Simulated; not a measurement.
# Ti2NO: the cost of one run

Method: DFT PBE, scalar-relativistic, plane waves, PAW.

## Step 1: The structure to begin with

Symmetry: P1, No. 1, triclinic system. Conventional cell: a = 7.344 Å, b = 7.344 Å, c = 7.344 Å, α = 109.47°, β = 109.47°, γ = 109.47°. Around Ti (site symmetry 1) lie 4 N at 2.12 Å and 2 O at 2.12 Å. Around Ti (site symmetry 1) lie 5 N at 2.12 Å and 1 O at 2.12 Å. Ti (site symmetry 1) is surrounded by 2 N at 2.12 Å and 4 O at 2.12 Å. Ti (site symmetry 1) has 3 N at 2.12 Å and 3 O at 2.12 Å as nearest neighbours. Around Ti (site symmetry 1) lie 4 O at 2.12 Å and 2 N at 2.12 Å. Only part of the 32 independent sites is listed.

Coordinates:

```
CELL_PARAMETERS angstrom
-4.24000 4.24000 4.24000
4.24000 -4.24000 4.24000
4.24000 4.24000 -4.24000
ATOMIC_POSITIONS crystal
Ti 0.00000 0.25000 0.75000
Ti 0.00000 0.50000 0.50000
Ti 0.00000 0.75000 0.25000
Ti 0.25000 0.00000 0.75000
Ti 0.00000 0.00000 0.00000
Ti 0.25000 0.25000 0.50000
Ti 0.25000 0.50000 0.25000
Ti 0.50000 0.75000 0.75000
Ti 0.25000 0.75000 0.00000
Ti 0.50000 0.00000 0.50000
Ti 0.50000 0.25000 0.25000
Ti 0.75000 0.50000 0.75000
Ti 0.50000 0.50000 0.00000
Ti 0.75000 0.75000 0.50000
Ti 0.75000 0.00000 0.25000
Ti 0.75000 0.25000 0.00000
N 0.50000 0.25000 0.75000
N 0.00000 0.25000 0.25000
N 0.75000 0.25000 0.50000
N 0.00000 0.50000 0.00000
N 0.00000 0.75000 0.75000
N 0.25000 0.25000 0.00000
N 0.25000 0.50000 0.75000
N 0.25000 0.75000 0.50000
O 0.50000 0.75000 0.25000
O 0.50000 0.00000 0.00000
O 0.75000 0.50000 0.25000
O 0.50000 0.50000 0.50000
O 0.75000 0.75000 0.00000
O 0.75000 0.00000 0.75000
O 0.25000 0.00000 0.25000
O 0.00000 0.00000 0.50000
```

## Step 2: Relaxing cell and atoms: Ti16N8O8 defect cell, no spin

Input file input.yaml:

```yaml
crystal:
  lattice:
    - [-4.24, 4.24, 4.24]
    - [4.24, -4.24, 4.24]
    - [4.24, 4.24, -4.24]
  atoms:
    - { symbol: Ti, position: [0.0, 0.25, 0.75] }
    - { symbol: Ti, position: [0.0, 0.5, 0.5] }
    - { symbol: Ti, position: [0.0, 0.75, 0.25] }
    - { symbol: Ti, position: [0.25, 0.0, 0.75] }
    - { symbol: Ti, position: [0.0, 0.0, 0.0] }
    - { symbol: Ti, position: [0.25, 0.25, 0.5] }
    - { symbol: Ti, position: [0.25, 0.5, 0.25] }
    - { symbol: Ti, position: [0.5, 0.75, 0.75] }
    - { symbol: Ti, position: [0.25, 0.75, 0.0] }
    - { symbol: Ti, position: [0.5, 0.0, 0.5] }
    - { symbol: Ti, position: [0.5, 0.25, 0.25] }
    - { symbol: Ti, position: [0.75, 0.5, 0.75] }
    - { symbol: Ti, position: [0.5, 0.5, 0.0] }
    - { symbol: Ti, position: [0.75, 0.75, 0.5] }
    - { symbol: Ti, position: [0.75, 0.0, 0.25] }
    - { symbol: Ti, position: [0.75, 0.25, 0.0] }
    - { symbol: "N", position: [0.5, 0.25, 0.75] }
    - { symbol: "N", position: [0.0, 0.25, 0.25] }
    - { symbol: "N", position: [0.75, 0.25, 0.5] }
    - { symbol: "N", position: [0.0, 0.5, 0.0] }
    - { symbol: "N", position: [0.0, 0.75, 0.75] }
    - { symbol: "N", position: [0.25, 0.25, 0.0] }
    - { symbol: "N", position: [0.25, 0.5, 0.75] }
    - { symbol: "N", position: [0.25, 0.75, 0.5] }
    - { symbol: O, position: [0.5, 0.75, 0.25] }
    - { symbol: O, position: [0.5, 0.0, 0.0] }
    - { symbol: O, position: [0.75, 0.5, 0.25] }
    - { symbol: O, position: [0.5, 0.5, 0.5] }
    - { symbol: O, position: [0.75, 0.75, 0.0] }
    - { symbol: O, position: [0.75, 0.0, 0.75] }
    - { symbol: O, position: [0.25, 0.0, 0.25] }
    - { symbol: O, position: [0.0, 0.0, 0.5] }
scf:
  occupations: { method: gaussian, width: 0.1 }
output:
  forces: true
  stress: false
  eigenvalues: true
  write_density: true
  write_potential: true
  elf: true
  volumetric_format: npy
hamiltonian:
  xc: pbe
relax:
  f_tol: 0.01
  max_steps: 60
  cell: { stress_tol: 0.05 }
kpoints:
  mp_grid: { grid: [6, 6, 6] }
```

Launch:

```sh
> dft run input.yaml --threads 4 --pin off --max-ram 10240MiB --backend cpu --events-out ev --progress --plain --runs-dir out
```

What time and memory should one allow on 4 threads of AMD EPYC 9R45 (Zen 5), shared host?

About 24 min, with a peak of 4.5 GiB.
